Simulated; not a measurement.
# Se3O2: a trial structure relaxed, part 2 of 3

Aim: relax Se3O2 from this start, anti-corundum type (R-3c, No. 167), and see where it ends.

DFT PBE, scalar-relativistic, plane waves, PAW. Earlier steps stand in the parts before.

### 4 Rough relaxation on the coarse mesh

input.yaml reads:

```yaml
crystal:
  lattice:
    - [2.5597465861, 1.4778703805, 8.7307546652]
    - [-2.5597465861, 1.4778703805, 8.7307546652]
    - [0.0, -2.9557407611, 8.7307546652]
  atoms:
    - { symbol: Se, position: [0.5476379279, 0.9523620721, 0.25] }
    - { symbol: Se, position: [0.25, 0.5476379279, 0.9523620721] }
    - { symbol: Se, position: [0.9523620721, 0.25, 0.5476379279] }
    - { symbol: Se, position: [0.4523620721, 0.0476379279, 0.75] }
    - { symbol: Se, position: [0.75, 0.4523620721, 0.0476379279] }
    - { symbol: Se, position: [0.0476379279, 0.75, 0.4523620721] }
    - { symbol: O, position: [0.3706595109, 0.3706595109, 0.3706595109] }
    - { symbol: O, position: [0.1293404891, 0.1293404891, 0.1293404891] }
    - { symbol: O, position: [0.6293404891, 0.6293404891, 0.6293404891] }
    - { symbol: O, position: [0.8706595109, 0.8706595109, 0.8706595109] }
basis:
  ecutwfc: 420
kpoints:
  mp_grid: { grid: [6, 6, 6] }
hamiltonian:
  xc: pbe
scf:
  occupations: { method: gaussian, width: 0.1 }
  lower_state_search: "off"
output:
  forces: true
  stress: true
  eigenvalues: true
relax:
  adjacent_minimum: "off"
  f_tol: 0.04
  max_steps: 70
  cell: { stress_tol: 0.4 }
```

Command:

```sh
> dft run input.yaml --threads 1 --pin off --max-ram 2560MiB --backend cpu --events-out ev --progress --plain --runs-dir out
```

Standard output:

```text
Warning: RAYON_NUM_THREADS=1 ignored (pool sized by the plan → 1); use --threads N
basis.fft_grid_basis auto: the FFT boxes are laid along the combinations [[1, 0, -1], [0, 1, -1], [0, 0, 1]] of the cell's own vectors, 5.119, 5.119 and 9.218 Å long. The dense box has 36×36×64 points. Along the cell's own vectors, as sized, it would have 64×64×64, 3.16 times as many. Of the 12 symmetry operations that the crystal satisfies within crystal.symmetry.tolerance (time reversal apart; of a slab, those that keep its plane) the dense box along the cell's own vectors carries 12, and the one as laid loses 8 of those. basis.fft_grid_basis: typed keeps the cell's own vectors: state it where this run's energies or levels are differenced outside the engine with another run's, or held beside a run that keeps those vectors.
Engine: dft, aarch64-unknown-linux-gnu
Pseudopotentials: kind: paw
Pseudopotential: Se, paw, valence charge 16, recommended cutoff 420 eV (normal), Se.paw
Pseudopotential: O, paw, valence charge 6, recommended cutoff 420 eV (normal), O.paw
Functional definition: PBE
  parameter kappa = 0.804
  parameter beta = 0.06672455060314922
  exchange = pbe_x(kappa = kappa, mu = beta*pi^2/3)
  correlation = pbe_c(beta = beta)
Crystal: 10 atoms, lattice volume = 198.169 Å³
Basis set: ecut = 420 eV, 3899 PW (Γ), FFT grids on a1−a3, a2−a3, a3, exchange–correlation on 72×72×128 points (8 copies of the dense FFT grid, shifted against one another)
Bands: 72, of which v1, the nominal top of the filled ones, is band 60 counted from 1 (59 counted from 0)
Symmetry: 12 space group operations
Space group: R-3c (ITA 167), of the structure as read, at distance tolerance 5.8e-5 Å
k-points: 32 of 216
Non-local potential: Se, projectors of the file, l = 0: 2, l = 1: 2, l = 2: 3, l = 3: 1
Non-local potential: O, projectors of the file, l = 0: 2, l = 1: 2, l = 2: 1
PAW form: soft (Blöchl's): semilocal exchange-correlation on the pseudo side does not see the compensation charge
PAW one-centre angular grid: Se, 590 points (default); XC on 64 Gauss nodes
PAW one-centre angular grid: O, 110 points (default); XC on 64 Gauss nodes
Initial density: superposition of atomic densities (neutral atoms: chi_scale 0, normalization atom), corrected by the library's trained network
Initial wavefunctions: pseudopotential atomic-orbital guess
Functional: x = pbe(κ = 0.804, μ = 0.2195149727645171), c = pbe(β = 0.06672455060314922)
SCF iter   1: F=—  HF=-35071.033079 eV  |F-HF|=—  |Δ(HF+E_count)|=         —  Δρ=1.27e-2  dr2=3.36e-1  ethr=1.77e-3  ⟨swp⟩=6.6  Hψ=8675  notcnv=0  defer=3
preconditioner: auto → Resta (q_TF=auto, 2.509 Å⁻¹)  ε∞=5.0  [insulator: Δε(μ)=0.341 eV  Ē_g=10.185 eV  σ=0.100 eV  W_gap=0.98  n_scr=48 (ndim 8)  ℏωp=20.4 eV  f_vac=0.165  D(μ)=0.08/eV (n_scr^D=0)  ε∞_Penn≈5.0]
SCF iter   2: F=—  HF=-35071.006903 eV  |F-HF|=—  |Δ(HF+E_count)|=   2.62e-2  Δρ=1.07e-2  dr2=1.77e-1  ethr=2.80e-4  ⟨swp⟩=2.0  Hψ=3333  notcnv=0  defer=204
preconditioner: auto → LDOS  [insulator: Δε(μ)=0.197 eV  Ē_g=10.128 eV  σ=0.100 eV  W_gap=0.81  n_scr=48 (ndim 8)  ℏωp=20.4 eV  f_vac=0.165  D(μ)=0.80/eV (n_scr^D=2)  ε∞_Penn≈5.1  β→1.0]
SCF iter   3: F=—  HF=-35070.981899 eV  |F-HF|=—  |Δ(HF+E_count)|=   2.50e-2  Δρ=1.78e-3  dr2=7.17e-3  ethr=1.47e-4  ⟨swp⟩=2.0  Hψ=2974  notcnv=0  defer=204
SCF iter   4: F=—  HF=-35070.982023 eV  |F-HF|=—  |Δ(HF+E_count)|=   1.24e-4  Δρ=3.55e-4  dr2=2.10e-4  ethr=5.97e-6  ⟨swp⟩=2.0  Hψ=2674  notcnv=0  defer=204
SCF iter   5: F=—  HF=-35070.982088 eV  |F-HF|=—  |Δ(HF+E_count)|=   6.46e-5  Δρ=9.21e-5  dr2=2.31e-5  ethr=1.75e-7  ⟨swp⟩=2.0  Hψ=2963  notcnv=0  defer=204
SCF iter   6: F=—  HF=-35070.982002 eV  |F-HF|=—  |Δ(HF+E_count)|=   8.60e-5  Δρ=2.82e-5  dr2=1.37e-6  ethr=1.93e-8  ⟨swp⟩=2.0  Hψ=2967  notcnv=0  defer=200
SCF iter   7: F=-35070.982003 eV  HF=-35070.982002 eV  |F-HF|=6.25e-8  |Δ(HF+E_count)|=   8.60e-7  Δρ=5.58e-6  dr2=2.96e-8  ethr=8.33e-11  ⟨swp⟩=8.3  Hψ=10919  notcnv=0
SCF 1 converged in 7 iterations: F = -35070.982003 eV  dr2 = 2.96e-8
relax step   1: F+E_penalty+E_count = -35070.98200253 eV  Δ(F+E_penalty+E_count) = +0.000e0 eV  max|allowed force component| = 4.593e-2 eV/Å  Δτ_max = 0.0000 Å  P = -0.027 GPa  Ω = 198.169 Å³  (7 SCF iters, dr2 threshold 1.00e-7 eV, accepted)
Crystal: 10 atoms, lattice volume = 197.758 Å³
Basis set: ecut = 420 eV, 3887 PW (Γ), FFT grids on a1−a3, a2−a3, a3, exchange–correlation on 72×72×128 points (8 copies of the dense FFT grid, shifted against one another)
Initial density: handed on by an earlier stage of this run
Initial wavefunctions: those handed on with the density
iter 1 solved again at ethr=3.41e-7 eV; its pass at ethr=3.10e-3 eV (dr2=4.10e-4 eV) is discarded
SCF iter   1: F=—  HF=-35070.983735 eV  |F-HF|=—  |Δ(HF+E_count)|=         —  Δρ=5.80e-4  dr2=4.48e-4  ethr=3.41e-7  ⟨swp⟩=2.0  Hψ=8262  notcnv=0
preconditioner: auto → Resta (q_TF=auto, 2.510 Å⁻¹)  ε∞=5.1  [insulator: Δε(μ)=0.248 eV  Ē_g=10.150 eV  σ=0.100 eV  W_gap=0.91  n_scr=48 (ndim 8)  ℏωp=20.5 eV  f_vac=0.162  D(μ)=0.39/eV (n_scr^D=0)  ε∞_Penn≈5.1]
SCF iter   2: F=—  HF=-35070.983679 eV  |F-HF|=—  |Δ(HF+E_count)|=   5.59e-5  Δρ=3.58e-4  dr2=2.17e-4  ethr=3.41e-7  ⟨swp⟩=2.0  Hψ=2968  notcnv=0
SCF iter   3: F=—  HF=-35070.983658 eV  |F-HF|=—  |Δ(HF+E_count)|=   2.12e-5  Δρ=1.99e-4  dr2=6.04e-5  ethr=1.81e-7  ⟨swp⟩=2.0  Hψ=2745  notcnv=0
SCF iter   4: F=—  HF=-35070.983559 eV  |F-HF|=—  |Δ(HF+E_count)|=   9.92e-5  Δρ=6.64e-5  dr2=7.16e-6  ethr=5.03e-8  ⟨swp⟩=1.0  Hψ=2304  notcnv=0
SCF iter   5: F=—  HF=-35070.983559 eV  |F-HF|=—  |Δ(HF+E_count)|=   7.87e-9  Δρ=1.15e-5  dr2=3.00e-7  ethr=5.96e-9  ⟨swp⟩=2.2  Hψ=2816  notcnv=0
SCF iter   6: F=-35070.983559 eV  HF=-35070.983559 eV  |F-HF|=7.20e-9  |Δ(HF+E_count)|=   4.77e-8  Δρ=2.24e-6  dr2=1.76e-8  ethr=1.10e-10  ⟨swp⟩=4.0  Hψ=8196  notcnv=0
SCF 2 converged in 6 iterations: F = -35070.983559 eV  dr2 = 1.76e-8
relax step   2: F+E_penalty+E_count = -35070.98355889 eV  Δ(F+E_penalty+E_count) = -1.556e-3 eV  max|allowed force component| = 2.902e-2 eV/Å  Δτ_max = 0.0050 Å  P = -0.025 GPa  Ω = 197.758 Å³  energy of the carried Pulay correction = +6.262e-4 eV  (6 SCF iters, dr2 threshold 1.32e-7 eV, accepted)
Initial wavefunctions: pseudopotential atomic-orbital guess (no wavefunctions were taken with the density)
iter 1 solved again at ethr=2.74e-8 eV; its pass at ethr=3.10e-3 eV (dr2=3.29e-5 eV) is discarded
SCF iter   1: F=—  HF=-35070.983050 eV  |F-HF|=—  |Δ(HF+E_count)|=         —  Δρ=1.17e-5  dr2=7.04e-8  ethr=2.74e-8  ⟨swp⟩=3.0  Hψ=15127  notcnv=0
preconditioner: auto → Resta (q_TF=auto, 2.510 Å⁻¹)  ε∞=5.1  [insulator: Δε(μ)=0.249 eV  Ē_g=10.152 eV  σ=0.100 eV  W_gap=0.91  n_scr=48 (ndim 8)  ℏωp=20.5 eV  f_vac=0.162  D(μ)=0.38/eV (n_scr^D=0)  ε∞_Penn≈5.1]
SCF iter   2: F=—  HF=-35070.982951 eV  |F-HF|=—  |Δ(HF+E_count)|=   9.95e-5  Δρ=6.51e-6  dr2=5.47e-8  ethr=5.87e-11  ⟨swp⟩=2.0  Hψ=3268  notcnv=0
SCF iter   3: F=—  HF=-35070.982951 eV  |F-HF|=—  |Δ(HF+E_count)|=   1.07e-8  Δρ=3.98e-6  dr2=1.45e-8  ethr=4.56e-11  ⟨swp⟩=2.0  Hψ=2728  notcnv=0
SCF iter   4: F=-35070.982951 eV  HF=-35070.982951 eV  |F-HF|=2.02e-9  |Δ(HF+E_count)|=   8.72e-9  Δρ=9.53e-7  dr2=2.09e-9  ethr=5.33e-12  ⟨swp⟩=4.1  Hψ=8101  notcnv=0
SCF 3 converged in 4 iterations: F = -35070.982951 eV  dr2 = 2.09e-9
relax step   3: F+E_penalty+E_count = -35070.98295093 eV  Δ(F+E_penalty+E_count) = +6.080e-4 eV  max|allowed force component| = 2.900e-2 eV/Å  Δτ_max = 0.0000 Å  P = -0.030 GPa  Ω = 197.758 Å³  stress off target by 3.16e-2 GPa  SCF on the basis re-selected at this cell (its energy is not comparable with the rows above)  (4 SCF iters)
basis re-selected at this cell: Δ(F+E_penalty+E_count) = +6.080e-4 eV, ΔP = -0.006 GPa vs the last step (what re-selecting the basis moved, of the pressure what is left beyond the Pulay correction that the steps carried, after the strain that the cell walked since its last selection, with what the two solves' SCF thresholds leave and, on support functions, any second-order correction that the steps lacked; it is no measure of the basis error at this ecutwfc). This SCF's stress stands 3.16e-2 GPa from its target on what of the cell is left free (relax.cell.stress_tol is 4.00e-1 GPa) and its largest allowed force component is 2.90e-2 eV/Å (relax.f_tol is 4.00e-2 eV/Å): within both
SCF converged after 4 iterations
Free energy (F): -35070.982951 eV
Harris-Foulkes:  -35070.982951 eV  (|F-HF|=2.02e-9)
Internal energy: -35070.981052 eV  (E = F + TS)
E sigma→0 (E₀):  -35070.982001 eV
Entropy (-TS):   -0.001899 eV (-0.190 meV/atom)
Fermi energy:    6.206160 eV
--- Per-component energies (eV) ---
  E_band       = -2581.891243
  E_kinetic    = 1379.505300
  E_local      = -17596.352480  (includes V_loc(G=0)·N_el)
  E_nonlocal   = -3363.833927
  E_hartree    = 8396.648685
  E_xc         = -909.900573
  E_vxc        = -951.306813  (∫ρ·V_xc dr)
  E_paw        = -12104.649861  (= ΣΔE_a)
  E_vpaw       = 1156.792309  (= ΣTr[D̂ρ^β])
  E_aug_tail   = 0.005761  (compensation charges beyond the density's cutoff)
  E_ewald      = -10872.403957
  E_smearing   = -0.001899  (= −TS)
  E_closure    = 0.000000  (closes the sum)
  Σ components = -35070.982951   (vs F -35070.982951, Δ=0.00e0)
--- Forces (eV/Å), atoms counted from 1 ---
  atom   1  Se     0.02899899     0.00000000    -0.00000000
  atom   2  Se    -0.01449949     0.02511386     0.00000000
  atom   3  Se    -0.01449949    -0.02511386    -0.00000000
  atom   4  Se    -0.02899899    -0.00000000     0.00000000
  atom   5  Se     0.01449949    -0.02511386    -0.00000000
  atom   6  Se     0.01449949     0.02511386     0.00000000
  atom   7  O      0.00000000    -0.00000000     0.01249000
  atom   8  O      0.00000000     0.00000000    -0.01249000
  atom   9  O     -0.00000000     0.00000000    -0.01249000
  atom  10  O     -0.00000000    -0.00000000     0.01249000
  max |Σ_I F_I| component: 8.10e-18 eV/Å
--- Stress (GPa, compression-positive) ---
       -0.029853      -0.000000       0.000000
       -0.000000      -0.029853       0.000000
        0.000000       0.000000      -0.031633
  P = ⅓ Tr σ = -0.0304 GPa (-0.304 kbar)
--- Band table (eV; the first three rows and the last of 32) ---
  k-point 0: bands = ["-42.4815", "-42.4815", "-42.4783", "-42.4783", "-42.4783", "-42.4783", "-42.4655", "-42.4655", "-42.4655", "-42.4655", "-42.4636", "-42.4636", "-42.2720", "-42.2720", "-42.2661", "-42.2661", "-42.2661", "-42.2661", "-42.1981", "-42.1981", "-42.1981", "-42.1981", "-42.1935", "-42.1935", "-42.1496", "-42.1496", "-42.1427", "-42.1427", "-42.1427", "-42.1427", "-12.5038", "-12.3543", "-11.4892", "-11.3830", "-7.4999", "-7.3104", "-5.6241", "-5.6241", "-5.5967", "-5.5967", "0.2139", "0.2139", "0.3836", "0.3836", "0.6378", "1.1103", "1.5018", "2.2047", "3.1345", "3.1345", "3.3006", "3.3006", "3.3292", "3.8195", "5.0588", "5.0588", "5.4024", "5.5366", "5.5366", "5.7625", "8.1475", "8.2959", "8.2959", "8.7059", "8.7059", "9.1380", "9.9059", "9.9059", "9.9769", "9.9769", "12.6540", "14.8080"]
  k-point 1: bands = ["-42.4822", "-42.4822", "-42.4780", "-42.4780", "-42.4779", "-42.4779", "-42.4667", "-42.4666", "-42.4654", "-42.4654", "-42.4627", "-42.4627", "-42.2717", "-42.2717", "-42.2663", "-42.2663", "-42.2662", "-42.2662", "-42.1983", "-42.1983", "-42.1982", "-42.1982", "-42.1932", "-42.1932", "-42.1496", "-42.1496", "-42.1428", "-42.1428", "-42.1427", "-42.1427", "-12.4169", "-12.2800", "-11.5227", "-11.4319", "-7.6538", "-7.4781", "-5.6756", "-5.6614", "-5.6276", "-5.6106", "0.1542", "0.2146", "0.4123", "0.4327", "1.2091", "1.3018", "1.9346", "2.0433", "3.1350", "3.1466", "3.2449", "3.5053", "3.6353", "3.6671", "5.0955", "5.2110", "5.4715", "5.4769", "5.7001", "5.7429", "8.0097", "8.1000", "8.2868", "8.3985", "8.5578", "9.1910", "9.3741", "9.3749", "9.8135", "9.9158", "12.8333", "14.5237"]
  k-point 2: bands = ["-42.4834", "-42.4834", "-42.4777", "-42.4777", "-42.4771", "-42.4771", "-42.4678", "-42.4678", "-42.4652", "-42.4652", "-42.4617", "-42.4617", "-42.2710", "-42.2710", "-42.2668", "-42.2668", "-42.2664", "-42.2664", "-42.1985", "-42.1985", "-42.1983", "-42.1983", "-42.1926", "-42.1926", "-42.1496", "-42.1496", "-42.1429", "-42.1429", "-42.1428", "-42.1428", "-12.1938", "-12.0942", "-11.6271", "-11.5657", "-7.9436", "-7.8286", "-5.7690", "-5.7688", "-5.6405", "-5.6358", "0.0950", "0.1355", "0.9446", "0.9679", "1.5444", "1.6812", "1.9859", "2.2345", "3.1215", "3.1353", "3.3668", "3.7739", "4.0111", "4.5320", "5.0675", "5.1574", "5.3197", "5.4807", "5.8407", "6.0161", "7.1884", "7.2140", "7.6131", "7.7929", "8.7924", "8.9161", "9.2316", "9.5335", "9.6006", "9.7267", "13.1473", "14.1656"]
  k-point 31: bands = ["-42.4815", "-42.4815", "-42.4783", "-42.4783", "-42.4783", "-42.4783", "-42.4655", "-42.4655", "-42.4655", "-42.4655", "-42.4636", "-42.4636", "-42.2720", "-42.2720", "-42.2661", "-42.2661", "-42.2661", "-42.2661", "-42.1981", "-42.1981", "-42.1981", "-42.1981", "-42.1935", "-42.1935", "-42.1496", "-42.1496", "-42.1427", "-42.1427", "-42.1427", "-42.1427", "-12.4338", "-12.4338", "-11.4315", "-11.4315", "-7.4061", "-7.4061", "-5.6105", "-5.6105", "-5.6105", "-5.6105", "0.2992", "0.2992", "0.2992", "0.2992", "0.8056", "0.8056", "1.9785", "1.9785", "3.2021", "3.2021", "3.2021", "3.2021", "3.3782", "3.3782", "5.3076", "5.3076", "5.3076", "5.3076", "5.7737", "5.7737", "8.5017", "8.5017", "8.5017", "8.5017", "8.6110", "8.6110", "9.9496", "9.9496", "9.9496", "9.9496", "13.2897", "13.2897"]
--- Relaxed structure (2 steps of the walk, 2 accepted, 1 SCFs on fresh bases) ---
  F+E_penalty+E_count = -35070.98295093 eV   max|allowed force component| = 2.900e-2 eV/Å   (the final SCF, on the basis selected at the relaxed cell)
  cell:  # Å, volume = 197.7576 Å³
    - [2.5572578606446656, 1.4764335142138207, 8.729585428794033]
    - [-2.5572578606446656, 1.4764335142138207, 8.729585428794033]
    - [-1.426043459240919e-33, -2.952867028477633, 8.729585428785578]
  atoms:
    - { symbol: Se, position: [0.5484860905357032, 0.9515139094642968, 0.25] }
    - { symbol: Se, position: [0.2499999999999999, 0.5484860905357031, 0.951513909464297] }
    - { symbol: Se, position: [0.9515139094642968, 0.24999999999999983, 0.5484860905357032] }
    - { symbol: Se, position: [0.4515139094642968, 0.048486090535703186, 0.7500000000000001] }
    - { symbol: Se, position: [0.75, 0.4515139094642968, 0.048486090535703186] }
    - { symbol: Se, position: [0.04848609053570302, 0.75, 0.4515139094642968] }
    - { symbol: O, position: [0.3704684396936763, 0.3704684396936763, 0.3704684396936764] }
    - { symbol: O, position: [0.12953156030632362, 0.12953156030632362, 0.12953156030632362] }
    - { symbol: O, position: [0.6295315603063235, 0.6295315603063235, 0.6295315603063235] }
    - { symbol: O, position: [0.8704684396936765, 0.8704684396936765, 0.8704684396936766] }
```

Wall time 91 s (1 thread of Arm Neoverse V1, shared host); peak memory 0.63 GiB.

Relaxation path:

```
step  energy from step 1 (eV/cell)  largest force component (eV/Å)  pressure (GPa)  volume (Å³)
   1                        0.0000                          0.0459           -0.03       198.17
   2                       -0.0016                          0.0290           -0.02       197.76
   3                       -0.0009                          0.0290           -0.03       197.76
```

Step 1 is the start. Step 3 repeats the geometry before it on a plane-wave basis chosen anew for that cell, so its energy need not be comparable with the rows above.

Lengths and angles in the start's conventional setting:

|  | before | after | change |
| --- | --- | --- | --- |
| a (Å) | 5.119 | 5.115 | -0.1 % |
| b (Å) | 5.119 | 5.115 | -0.1 % |
| c (Å) | 26.192 | 26.189 | 0.0 % |
| volume (Å³/atom) | 19.82 | 19.78 | -0.2 % |
| shortest distance (Å) | 2.170 | 2.169 | 0.0 % |
| space group (0.01 Å) | R-3c | R-3c | same |

The run keeps the 12 symmetry operations of the start, so it could not have lowered the symmetry.

(Continued in part 3 of 3.)
